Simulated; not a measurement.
**Si: a trial structure relaxed**

Aim: relax a trial structure of Si and see where it ends, then test the end with a random kick.

Computed with an electronic-structure code (DFT PBE, scalar-relativistic, plane waves, PAW, unless a step's input says otherwise).

### 1 The system as given

Symmetry: Pmna, No. 53, orthorhombic system. The conventional cell has a = 7.104 Å, b = 5.318 Å, c = 3.462 Å, α = 90.00°, β = 90.00°, γ = 90.00°. Around Si (site symmetry m) lie 3 Si at 2.13 to 2.15 Å. Si (site symmetry 2) has 4 Si at 2.13 Å as nearest neighbours.

Coordinates:

```
Si
1.0
     7.10392    0.00000    0.00000
     0.00000    5.31814    0.00000
     0.00000    0.00000    3.46197
Si
8
Cartesian
  0.0000 0.9026 0.5854
  3.5520 4.4155 2.3164
  3.5520 0.9026 1.1456
  0.0000 4.4155 2.8766
  1.7760 2.0381 0.8655
  1.7760 3.2800 2.5965
  5.3279 3.2800 2.5965
  5.3279 2.0381 0.8655
```

The cell is invented: 3-, 4-connected net of one element (Pmna, No. 53). The dimensions are guesses.

### 2 The guess as it stands, on a coarse mesh

input.yaml

```yaml
crystal:
  lattice:
    - [7.10391706, 0.0, 0.0]
    - [0.0, 5.31813765, 0.0]
    - [0.0, 0.0, 3.4619663]
  atoms:
    - { symbol: Si, position: [0.0, 0.16972093, 0.16909735] }
    - { symbol: Si, position: [0.5, 0.83027907, 0.66909735] }
    - { symbol: Si, position: [0.5, 0.16972093, 0.33090265] }
    - { symbol: Si, position: [0.0, 0.83027907, 0.83090265] }
    - { symbol: Si, position: [0.25, 0.38324034, 0.25] }
    - { symbol: Si, position: [0.25, 0.61675966, 0.75] }
    - { symbol: Si, position: [0.75, 0.61675966, 0.75] }
    - { symbol: Si, position: [0.75, 0.38324034, 0.25] }
basis:
  ecutwfc: 420
kpoints:
  mp_grid: { grid: [4, 4, 6] }
hamiltonian:
  xc: pbe
scf:
  occupations: { method: gaussian, width: 0.1 }
  lower_state_search: "off"
output:
  forces: true
  stress: true
  eigenvalues: true
```

On the command line:

```console
> dft run input.yaml --threads 1 --pin off --max-ram 2560MiB --backend cpu --events-out ev --progress --plain --runs-dir out
```

The program printed (excerpt; [...] marks lines left out):

```text
Warning: RAYON_NUM_THREADS=1 ignored (pool sized by the plan → 1); use --threads N
[...]
Pseudopotentials: kind: paw
Pseudopotential: Si, paw, valence charge 4, recommended cutoff 420 eV (normal), Si.paw
Functional definition: PBE
[...]
Crystal: 8 atoms, lattice volume = 130.792 Å³
Basis set: ecut = 420 eV, 2561 PW (Γ), exchange–correlation on 96×72×48 points (8 copies of the dense FFT grid, shifted against one another)
Bands: 24, of which v1, the nominal top of the filled ones, is band 16 counted from 1 (15 counted from 0)
Symmetry: 8 space group operations
Space group: Pmna (ITA 53), of the structure as read, at distance tolerance 5.1e-5 Å
k-points: 36 of 96
[...]
Fermi energy:    8.882911 eV
[...]
--- Forces (eV/Å), atoms counted from 1 ---
  atom   1  Si    -0.00000000    -2.20585343     1.24554332
  atom   2  Si    -0.00000000     2.20585343     1.24554332
  atom   3  Si    -0.00000000    -2.20585343    -1.24554332
  atom   4  Si     0.00000000     2.20585343    -1.24554332
  atom   5  Si     0.00000000    -0.58595589     0.00000000
  atom   6  Si     0.00000000     0.58595589     0.00000000
  atom   7  Si     0.00000000     0.58595589     0.00000000
  atom   8  Si     0.00000000    -0.58595589     0.00000000
[...]
--- Stress (GPa, compression-positive) ---
       47.766886       0.000000       0.000000
        0.000000      36.635898       0.000000
        0.000000       0.000000      25.696789
  P = ⅓ Tr σ = 36.6999 GPa (366.999 kbar)
--- Band table (eV; the first three rows and the last of 36) ---
[... band rows left out ...]
[...]
```

It took 6.6 s on 1 thread of Arm Neoverse V2, shared host; peak memory 0.37 GiB.

Read-out: pressure 36.7 GPa, largest force 2.53 eV/Å, gap on this mesh none (metal). A cheap, loose relaxation comes first.

(Part 1 of 3 ends here.)
